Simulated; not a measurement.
# MgF2 (SMILES [F][Mg][F]): CCSD/cc-pVTZ

Aim: the electronic atomisation energy of MgF2 at CCSD/cc-pVTZ, from 3 runs. 

The calculation is run with an electronic-structure code.

39 further runs of the same task are left out: 5 that didn't finish, 34 set aside as unsound or not needed.

### 1 Starting point

MgF2: 3 atoms, total charge 0, spin state singlet. As SMILES, `[F][Mg][F]`. Geometry: relaxed at PBE0-D4/def2-TZVP.

Bond lengths: F1–Mg2 1.746 Å, Mg2–F3 1.746 Å. Angles: F1–Mg2–F3 180.0°.

### 2 A single-point energy at CCSD/cc-pVTZ

run.yaml reads:

```yaml
crystal:
  periodic: [false, false, false]
  atoms:
    - symbol: F
      position_ang: [-1.414800, 0.734800, -0.700800]
    - symbol: Mg
      position_ang: [-0.003600, -0.021600, -0.004400]
    - symbol: F
      position_ang: [1.407500, -0.778000, 0.691900]
basis:
  gaussian:
    orbitals: cc-pVTZ
correlation:
  method: ccsd
  frozen_orbitals: {F: 1, Mg: 1}
accuracy: high
scf:
  omitted_lower_state_checks: [cluster_reference, increment]
```

On the command line:

```
$ dft run run.yaml --threads 1 --pin off --max-ram 3480MiB --events-out events.jsonl --progress --plain --runs-dir runs
```

Log:

```text
Warning: RAYON_NUM_THREADS=1 ignored (pool sized by the plan → 1); use --threads N
Functional definition: HF
  name "HF"
  exchange = exact_x
  correlation = 0
these checks for a lower state are left out or cut short: cluster_reference, increment
1339 factors; integrals over basis functions are off by at most 3.0e-9 eV
mean field evaluation 1: about -10845.8235 eV, gradient 4.7e1 eV
mean field evaluation 2: about -10845.8466 eV, gradient 4.7e1 eV
mean field evaluation 4: about -10849.2150 eV, gradient 1.3e0 eV
mean field evaluation 8: about -10849.2219 eV, gradient 1.6e-4 eV
mean field -10849.22185340 eV, -398.7015492457 hartree, gradient 4.5e-8 eV, S^2 0.000000; 0 other end points of the search recorded, 0 dependent functions left out
3 core orbitals not correlated: weight in the atoms' cores, before any rotation towards them, 1.000 or more for the frozen orbitals, at most 0.000 for the correlated occupied ones
reference -10849.22185340 eV, -398.7015492457 hartree; 12, 12 occupied and 79, 79 virtual orbitals, 1339 factors
second order -15.63179200 eV of doubles, -0.00000000 eV of singles
cycle   1  -15.18052453 eV  change    4.5e-1 eV  update   8.6e-2
cycle   2  -15.46554078 eV  change   -2.9e-1 eV  update   2.8e-2
cycle   3  -15.54482282 eV  change   -7.9e-2 eV  update   1.3e-2
cycle   4  -15.53508077 eV  change    9.7e-3 eV  update   3.9e-3
cycle   5  -15.52996170 eV  change    5.1e-3 eV  update   1.4e-3
cycle   6  -15.53041218 eV  change   -4.5e-4 eV  update   5.0e-4
cycle   7  -15.53042565 eV  change   -1.3e-5 eV  update   1.5e-4
cycle   8  -15.53031584 eV  change    1.1e-4 eV  update   5.6e-5
cycle   9  -15.53033152 eV  change   -1.6e-5 eV  update   1.9e-5
cycle  10  -15.53035541 eV  change   -2.4e-5 eV  update   6.6e-6
cycle  11  -15.53034422 eV  change    1.1e-5 eV  update   2.6e-6
cycle  12  -15.53034558 eV  change   -1.4e-6 eV  update   7.6e-7
cycle  13  -15.53034614 eV  change   -5.6e-7 eV  update   2.4e-7
cycle  14  -15.53034612 eV  change    1.8e-8 eV  update   7.5e-8
cycle  15  -15.53034619 eV  change   -7.3e-8 eV  update   2.9e-8
cycle  16  -15.53034590 eV  change    2.9e-7 eV  update   7.0e-8
cycle  17  -15.53034595 eV  change   -4.6e-8 eV  update   1.7e-8
cycle  18  -15.53034594 eV  change   5.6e-10 eV  update   4.9e-9
cycle  19  -15.53034595 eV  change  -6.2e-10 eV  update   1.5e-9
Total energy: -10864.75219934 eV, -399.2722789323 hartree
Checks for a lower state left out: cluster_reference, increment
```

Run time: 8.4 s. Hardware: 1 thread of Arm Neoverse V1, shared host; peak memory 0.44 GiB.

### 3 The F atom, same level

molecule.yaml reads:

```yaml
crystal:
  periodic: [false, false, false]
  atoms:
    - {symbol: F, position_ang: [0.000000, 0.000000, 0.000000]}
basis:
  gaussian:
    orbitals: cc-pVTZ
correlation:
  method: ccsd
  frozen_orbitals: {F: 1}
total_charge: 0
scf:
  omitted_lower_state_checks: [cluster_reference, increment]
accuracy: high
magnetization:
  spin_polarized: true
  initial_magnetization: 1
```

Run the same way, it converges to -99.61677 Eh (log not shown).

### 4 The Mg atom, same level

input.yaml reads:

```yaml
crystal:
  periodic: [false, false, false]
  atoms:
    - symbol: Mg
      position_ang: [0.000000, 0.000000, 0.000000]
basis:
  gaussian:
    orbitals: cc-pVTZ
correlation:
  method: ccsd
  frozen_orbitals: {Mg: 1}
scf:
  omitted_lower_state_checks: [cluster_reference, increment]
accuracy: high
```

Run the same way, it converges to -199.66530 Eh (log not shown).

### 5 Outcome

At CCSD/cc-pVTZ, 3 core orbitals frozen:

```
                                             quantity          value
                               molecule: total energy  -399.27228 Eh
molecule: correlation energy (3 core orbitals frozen)     -570.7 mEh
                              molecule: T1 diagnostic          0.012
                                 F atom: total energy   -99.61677 Eh
   F atom: correlation energy (1 core orbital frozen)     -211.2 mEh
            F atom: ⟨S²⟩ of the reference determinant          0.753
                                F atom: T1 diagnostic          0.005
                                Mg atom: total energy  -199.66530 Eh
  Mg atom: correlation energy (1 core orbital frozen)      -51.9 mEh
                               Mg atom: T1 diagnostic          0.009
                        electronic atomisation energy      10.162 eV
```

Taking the molecule apart into free atoms costs 10.16 eV (234 kcal/mol), before zero-point energy and without spin-orbit coupling.
